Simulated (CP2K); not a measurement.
**CH3ClFSi (SMILES [CH2][SiH](F)Cl): PM6**

Aim: the energy difference between two shapes of CH3ClFSi at PM6, from 2 runs. 

Program for the calculation: CP2K 2026.2.

1 further run of the same task is left out (set aside as unsound or not needed).

### Step 1. Starting point

The species is CH3ClFSi (7 atoms), meant as a doublet with charge 0. As SMILES, `[CH2][SiH](F)Cl`. The coordinates come from a GFN2-xTB relaxation. This is one conformer, not always the lowest.

Bond lengths: C1–Si2 1.842 Å, Si2–F3 1.611 Å, Si2–Cl4 2.012 Å, C1–H5 1.076 Å, C1–H6 1.074 Å, Si2–H7 1.453 Å. Angles: C1–Si2–F3 106.9°, C1–Si2–Cl4 111.4°, F3–Si2–Cl4 107.2°, C1–Si2–H7 116.9°, F3–Si2–H7 103.7°, Cl4–Si2–H7 110.0°, Si2–C1–H5 122.0°, Si2–C1–H6 122.8°, H5–C1–H6 115.1°.

### Step 2. The energy at PM6

File molecule.pdb:

```
HETATM    1 C    MOL A   1      -0.929   0.540   0.424  1.00  0.00           C
HETATM    2 Si   MOL A   1       0.609  -0.276  -0.176  1.00  0.00          SI
HETATM    3 F    MOL A   1       1.043   0.481  -1.530  1.00  0.00           F
HETATM    4 Cl   MOL A   1       0.280  -2.204  -0.650  1.00  0.00          CL
HETATM    5 H    MOL A   1      -1.242   1.503   0.061  1.00  0.00           H
HETATM    6 H    MOL A   1      -1.544   0.123   1.200  1.00  0.00           H
HETATM    7 H    MOL A   1       1.784  -0.166   0.671  1.00  0.00           H
END
```

File gas.inp:

```
&GLOBAL
    PROJECT gas
    RUN_TYPE ENERGY
    PRINT_LEVEL MEDIUM
&END GLOBAL

&FORCE_EVAL
    METHOD QS
    &DFT
        CHARGE 0
        MULTIPLICITY 2
        UNRESTRICTED_KOHN_SHAM T
        &QS
            METHOD PM6
            EPS_DEFAULT 1.0E-10
            &SE
                &COULOMB
                    CUTOFF [angstrom] 50
                    RC_RANGE [angstrom] 0
                &END COULOMB
                &EXCHANGE
                    CUTOFF [angstrom] 50
                    RC_RANGE [angstrom] 0
                &END EXCHANGE
            &END SE
        &END QS
        &POISSON
            PERIODIC NONE
            POISSON_SOLVER ANALYTIC
        &END POISSON
        # self-consistent field
        &SCF
            SCF_GUESS ATOMIC
            EPS_SCF 1.0E-07
            MAX_SCF 100
            ADDED_MOS 4
            &DIAGONALIZATION
                ALGORITHM STANDARD
            &END DIAGONALIZATION
            &MIXING
                METHOD DIRECT_P_MIXING
                ALPHA 0.4
            &END MIXING
        &END SCF
        # extra output
        &PRINT
            &MOMENTS
                PERIODIC F
                REFERENCE COM
                MAX_MOMENT 1
            &END MOMENTS
            &MO ON
                ENERGIES T
                OCCUPATION_NUMBERS T
                NDIGITS 6
                &EACH
                    QS_SCF 0
                &END EACH
                ADD_LAST NUMERIC
            &END MO
            &HIRSHFELD OFF
            &END HIRSHFELD
        &END PRINT
    &END DFT
    # atoms, cell and kinds
    &SUBSYS
        &CELL
            ABC [angstrom] 11.3 11.7 10.7
            PERIODIC NONE
        &END CELL
        &TOPOLOGY
            COORD_FILE_NAME molecule.pdb
            COORD_FILE_FORMAT PDB
            CONN_FILE_FORMAT OFF
            &CENTER_COORDINATES
            &END CENTER_COORDINATES
        &END TOPOLOGY
    &END SUBSYS
&END FORCE_EVAL
```

Command:

```sh
$ OMP_NUM_THREADS=1 cp2k.psmp -i gas.inp -o gas.out
```

What it wrote:

```text
CP2K| version string:                                       CP2K version 2026.2
[...]
 GLOBAL| Method name                                                        CP2K
[...]
 GLOBAL| Run type                                                         ENERGY
[...]
                             - Atoms:                                          7
[...]
                             - Spherical basis functions:                     29
[...]
 Number of electrons:                                                         13
[...]
     1 P_Mix/Diag. 0.40E+00    0.0     0.35997355       -31.3056822913 -3.13E+01
[...]
    20 DIIS/Diag.  0.10E-06    0.0     0.00000007       -35.4337608147 -3.41E-13
  *** SCF run converged in    20 steps ***
  Core-core repulsion energy [eV]:                           1242.73752793822200
  Core Hamiltonian energy [eV]:                             -1579.22581030342553
  Two-electron integral energy [eV]:                        -1255.42676929107938
  Electronic energy [eV]:                                   -2206.93919494896500
  Total energy [eV]:                                         -964.20166701074311
  Atomic reference energy [eV]:                               959.40274985914425
  Heat of formation [kcal/mol]:                              -110.66566728378784
[...]
 SE_DIPOLE| Moment [Debye]          0.81733150      -0.43603431      -1.83389486
 SE_DIPOLE| Derivative [a.u.]       0.00000000       0.00000000       0.00000000
 ENERGY| Total FORCE_EVAL ( QS ) energy [hartree]            -35.433760814719790
[...]
```

It took 0.47 s on 1 thread of Arm Neoverse N1, shared host; peak memory 0.14 GiB.

### Step 3. The distorted shape at the same level

File molecule.pdb:

```
HETATM    1 C    MOL A   1      -0.934   0.531   0.424  1.00  0.00           C
HETATM    2 Si   MOL A   1       0.624  -0.284  -0.172  1.00  0.00          SI
HETATM    3 F    MOL A   1       1.054   0.465  -1.556  1.00  0.00           F
HETATM    4 Cl   MOL A   1       0.328  -2.219  -0.661  1.00  0.00          CL
HETATM    5 H    MOL A   1      -1.230   1.501   0.071  1.00  0.00           H
HETATM    6 H    MOL A   1      -1.516   0.088   1.186  1.00  0.00           H
HETATM    7 H    MOL A   1       1.804  -0.136   0.654  1.00  0.00           H
END
```

File mol.inp:

```
&GLOBAL
 PROJECT_NAME mol
 RUN_TYPE ENERGY
 PRINT_LEVEL MEDIUM
&END GLOBAL

&FORCE_EVAL
 METHOD QUICKSTEP
 &DFT
  CHARGE 0
  MULTIPLICITY 2
  UKS T
  &QS
   METHOD PM6
   EPS_DEFAULT 1.0E-10
   &SE
    &COULOMB
     CUTOFF [angstrom] 50
     RC_RANGE [angstrom] 0
    &END COULOMB
    &EXCHANGE
     CUTOFF [angstrom] 50
     RC_RANGE [angstrom] 0
    &END EXCHANGE
   &END SE
  &END QS
  &POISSON
   PERIODIC NONE
   POISSON_SOLVER ANALYTIC
  &END POISSON
  &SCF
   SCF_GUESS ATOMIC
   EPS_SCF 1.0E-07
   MAX_SCF 100
   ADDED_MOS 4
   &DIAGONALIZATION
    ALGORITHM STANDARD
   &END DIAGONALIZATION
   &MIXING
    METHOD DIRECT_P_MIXING
    ALPHA 0.4
   &END MIXING
  &END SCF
  &PRINT
   &MOMENTS
    PERIODIC F
    REFERENCE COM
    MAX_MOMENT 1
   &END MOMENTS
   &MO ON
    ENERGIES T
    OCCUPATION_NUMBERS T
    NDIGITS 6
    &EACH
     QS_SCF 0
    &END EACH
    ADD_LAST NUMERIC
   &END MO
   &HIRSHFELD OFF
   &END HIRSHFELD
  &END PRINT
 &END DFT
 &SUBSYS
  &CELL
   ABC [angstrom] 11.3 11.7 10.7
   PERIODIC NONE
  &END CELL
  &TOPOLOGY
   COORD_FILE_NAME molecule.pdb
   COORD_FILE_FORMAT PDB
   CONN_FILE_FORMAT OFF
   &CENTER_COORDINATES
   &END CENTER_COORDINATES
  &END TOPOLOGY
 &END SUBSYS
&END FORCE_EVAL
```

Command:

```sh
$ OMP_NUM_THREADS=1 cp2k.psmp mol.inp > mol.out
```

What it wrote:

```text
CP2K| version string:                                       CP2K version 2026.2
[...]
 GLOBAL| Method name                                                        CP2K
[...]
 GLOBAL| Run type                                                         ENERGY
[...]
                             - Atoms:                                          7
[...]
                             - Spherical basis functions:                     29
[...]
 Number of electrons:                                                         13
[...]
     1 P_Mix/Diag. 0.40E+00    0.0     0.36216019       -31.3166504820 -3.13E+01
[...]
    20 DIIS/Diag.  0.10E-06    0.0     0.00000006       -35.4319157912 -3.13E-13
  *** SCF run converged in    20 steps ***
  Core-core repulsion energy [eV]:                           1239.22996801167324
  Core Hamiltonian energy [eV]:                             -1579.80726599193986
  Two-electron integral energy [eV]:                        -1247.14832677310278
  Electronic energy [eV]:                                   -2203.38142937849125
  Total energy [eV]:                                         -964.15146136681790
  Atomic reference energy [eV]:                               959.40274985914425
  Heat of formation [kcal/mol]:                              -109.50789753888921
[...]
 SE_DIPOLE| Moment [Debye]          0.78122497      -0.37212983      -2.00536477
 SE_DIPOLE| Derivative [a.u.]       0.00000000       0.00000000       0.00000000
 ENERGY| Total FORCE_EVAL ( QS ) energy [hartree]            -35.431915791174134
[...]
```

Run time: 0.46 s. Hardware: 1 thread of Arm Neoverse N1, shared host; peak memory 0.14 GiB.

### Step 4. Summary of results

At PM6:

```
                                           quantity            value
                          first shape: total energy     -35.43376 Eh
                         first shape: dipole moment           2.05 D
    first shape: HOMO energy (highest over α and β)        -10.39 eV
     first shape: LUMO energy (lowest over α and β)         -1.09 eV
                     first shape: heat of formation  -110.7 kcal/mol
                      distorted shape: total energy     -35.43192 Eh
                     distorted shape: dipole moment           2.18 D
distorted shape: HOMO energy (highest over α and β)        -10.40 eV
 distorted shape: LUMO energy (lowest over α and β)         -1.08 eV
                 distorted shape: heat of formation  -109.5 kcal/mol
             energy change with the atoms displaced         0.050 eV
```

What this shows: With the atoms displaced the energy rises by 0.05 eV (4.8 kJ/mol). The first shape isn't relaxed at this level, so the change isn't measured from a minimum.
